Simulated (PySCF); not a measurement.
# C2H7AlFN (SMILES C[CH2][Al]([NH2])[F]): levels of theory compared

We compute a comparison of 4 runs (HF/3-21G, HF/cc-pVDZ, HF/def2-TZVP, M06-2X/6-31G**) of C2H7AlFN. 

The results are computed with PySCF 2.14.0.

### 1 The structure to begin with

C2H7AlFN has 12 atoms, charge 0, and is taken as a singlet. As SMILES, `C[CH2][Al]([NH2])[F]`. The shape is that of a PBE0-D4/def2-TZVP optimisation. This is one conformer, not always the lowest.

Bond lengths: C1–C2 1.529 Å, C2–Al3 1.947 Å, Al3–N4 1.762 Å, Al3–F5 1.656 Å, C1–H6 1.094 Å, C1–H7 1.094 Å, C1–H8 1.094 Å, C2–H9 1.097 Å, C2–H10 1.097 Å, N4–H11 1.007 Å, N4–H12 1.006 Å. Some angles: C1–C2–Al3 115.0°, C2–Al3–N4 123.1°, C2–Al3–F5 120.4°, N4–Al3–F5 116.5°, C1–C2–H9 110.3°, C1–C2–H10 110.3°, Al3–C2–H9 108.0°, Al3–C2–H10 108.1°, C2–C1–H6 112.0°, C2–C1–H7 111.7°.

### 2 Energy and forces at HF/3-21G (run 1)

The input, calc.py:

```python
# C[CH2][Al]([NH2])[F]
import pyscf.grad
from pyscf import gto, scf

mol = gto.Mole()
mol.atom = '''
C     -0.605000     0.715800     1.318200
C      0.529200     0.985200     0.328300
Al     0.722500    -0.342400    -1.082100
N     -0.319500    -1.755800    -1.223400
F      1.907100    -0.181200    -2.227700
H     -0.669000     1.490000     2.088400
H     -0.473900    -0.239600     1.833900
H     -1.577400     0.678400     0.819400
H      1.486800     1.060500     0.857600
H      0.397400     1.966300    -0.144000
H     -0.245800    -2.459600    -1.939500
H     -1.075300    -1.972600    -0.595100
'''
mol.verbose = 4
mol.max_memory = 1860
mol.basis = '3-21g'
mol.spin = 0
mol.build()

mf = scf.RHF(mol)
mf.conv_tol = 1e-10
mf.kernel()
if not mf.converged:
    mf = mf.newton().run(mf.mo_coeff, mf.mo_occ)

e_final = mf.e_tot
print('E = %.10f Eh' % e_final)
grad = mf.Gradients().kernel()
dip = mf.dip_moment()
pop, q = mf.mulliken_pop()
```

Started as:

```console
$ OMP_NUM_THREADS=1 python calc.py
```

The log of the run:

```text
PySCF version 2.14.0

[... 66 lines left out ...]
converged SCF energy = -473.154266148968
[... 12 lines left out ...]
Dipole moment(X, Y, Z, Debye): -1.84013, -0.67824,  1.39413
[... 76 lines left out ...]
charge of   11H =      0.32353
```

It took 6 s on 1 thread of Intel Xeon at 2.50GHz (Skylake/Cascade Lake), shared host; peak memory 0.13 GiB.

### 3 Energy and forces at HF/cc-pVDZ (run 2)

The input, calc.py:

```python
import pyscf.grad
from pyscf import gto

mol = gto.M(
    atom='''
C     -1.143284     1.352666     2.491037
C      1.000043     1.861758     0.620397
Al     1.365327    -0.647042    -2.044873
N     -0.603767    -3.317981    -2.311891
F      3.603897    -0.342418    -4.209743
H     -1.264227     2.815692     3.946504
H     -0.895541    -0.452778     3.465569
H     -2.980854     1.281990     1.548442
H      2.809645     2.004055     1.620629
H      0.750977     3.715768    -0.272121
H     -0.464495    -4.647970    -3.665124
H     -2.032023    -3.727674    -1.124576
''',
    charge=0,
    max_memory=1860,
    spin=0,
    basis='cc-pvdz',
    unit='bohr',
    verbose=3,
)

hf = mol.RHF()
hf.conv_tol = 1e-10
hf.kernel()
if not hf.converged:
    hf = hf.newton().run(hf.mo_coeff, hf.mo_occ)

energy = hf.e_tot
print('Final energy', energy)
grad = hf.Gradients().kernel()
hf.analyze()
```

Started as:

```console
$ OMP_NUM_THREADS=1 python calc.py
```

The log of the run:

```text
converged SCF energy = -475.743855354245
[... 23 lines left out ...]
MO #14  energy= -0.657006990158634 occ= 2
[... 18 lines left out ...]
MO #33  energy= 0.27604908911178   occ= 0
[... 18 lines left out ...]
MO #52  energy= 0.890209207718728  occ= 0
[... 18 lines left out ...]
MO #71  energy= 1.69559904198923   occ= 0
[... 18 lines left out ...]
MO #90  energy= 2.37300383528022   occ= 0
[... 18 lines left out ...]
MO #109 energy= 4.17149100633275   occ= 0
[... 13 lines left out ...]
Dipole moment(X, Y, Z, Debye): -1.82055, -0.60220,  1.44120
```

It took 28 s on 1 thread of Intel Xeon at 2.50GHz (Skylake/Cascade Lake), shared host; peak memory 0.26 GiB.

Run 3 isn't shown in full; the table further down has it.

### 4 Energy and forces at M06-2X/6-31G(d,p) (spherical functions) (run 4)

The input, run.py:

```python
# C[CH2][Al]([NH2])[F]
import pyscf.grad
from pyscf import gto, dft

mol = gto.M(
    atom='''
C   -0.605000   0.715800   1.318200
C    0.529200   0.985200   0.328300
Al   0.722500  -0.342400  -1.082100
N   -0.319500  -1.755800  -1.223400
F    1.907100  -0.181200  -2.227700
H   -0.669000   1.490000   2.088400
H   -0.473900  -0.239600   1.833900
H   -1.577400   0.678400   0.819400
H    1.486800   1.060500   0.857600
H    0.397400   1.966300  -0.144000
H   -0.245800  -2.459600  -1.939500
H   -1.075300  -1.972600  -0.595100
''',
    charge=0,
    spin=0,
    basis='6-31g**',
    verbose=3,
    max_memory=1860,
)

ks = dft.RKS(mol)
ks.xc = 'm06-2x'
ks.conv_tol = 1e-10
ks.grids.level = 5
ks.kernel()
if not ks.converged:
    ks = ks.newton().run(ks.mo_coeff, ks.mo_occ)

energy = ks.e_tot
print('Final energy', energy)
grad = ks.Gradients().kernel()
ks.analyze()
```

Started as:

```console
$ OMP_NUM_THREADS=1 python run.py
```

The log of the run:

```text
converged SCF energy = -477.431107981925
[... 23 lines left out ...]
MO #14  energy= -0.541800809986386 occ= 2
[... 18 lines left out ...]
MO #33  energy= 0.226577360463263  occ= 0
[... 18 lines left out ...]
MO #52  energy= 0.843914481692626  occ= 0
[... 18 lines left out ...]
MO #71  energy= 1.74273053557469   occ= 0
[... 18 lines left out ...]
MO #90  energy= 2.41886506715438   occ= 0
[... 18 lines left out ...]
MO #109 energy= 3.51767504738813   occ= 0
[... 13 lines left out ...]
Dipole moment(X, Y, Z, Debye): -1.66032, -0.64130,  1.23117
```

It took 2.3 min on 1 thread of Intel Xeon at 2.50GHz (Skylake/Cascade Lake), shared host; peak memory 1.1 GiB.

### 5 Overview of the runs

```
run                                 level  integration grid  energy (Eh)  dipole moment (D)  HOMO energy (eV)  LUMO energy (eV)  wall time
  1                              HF/3-21G                 –  -473.154266               2.41            -10.63              3.48        6 s
  2                            HF/cc-pVDZ                 –  -475.743855               2.40            -10.91              3.27       28 s
  3                          HF/def2-TZVP                 –  -475.851501               2.14            -11.01              2.58    6.1 min
  4  M06-2X/6-31G** (spherical functions)                 5  -477.431108               2.16             -8.65              1.04    2.3 min
```

### 6 Summary of results

| quantity | value |
| --- | --- |
| run 4: total energy | -477.43111 Eh |
| run 4: dipole moment | 2.16 D |
| run 4: HOMO energy | -8.65 eV |
| run 4: LUMO energy | 1.04 eV |
| run 4: HOMO–LUMO gap | 9.70 eV |
| run 4: largest force on an atom | 0.209 eV/Å |

The dipole moment (its size) runs from 2.14 D (HF/def2-TZVP) to 2.41 D (HF/3-21G). The HOMO–LUMO gap runs from 9.70 eV (M06-2X/6-31G**) to 14.18 eV (HF/cc-pVDZ). The two ends differ in method and basis. All runs together took 8.9 min, the longest 6.1 min.
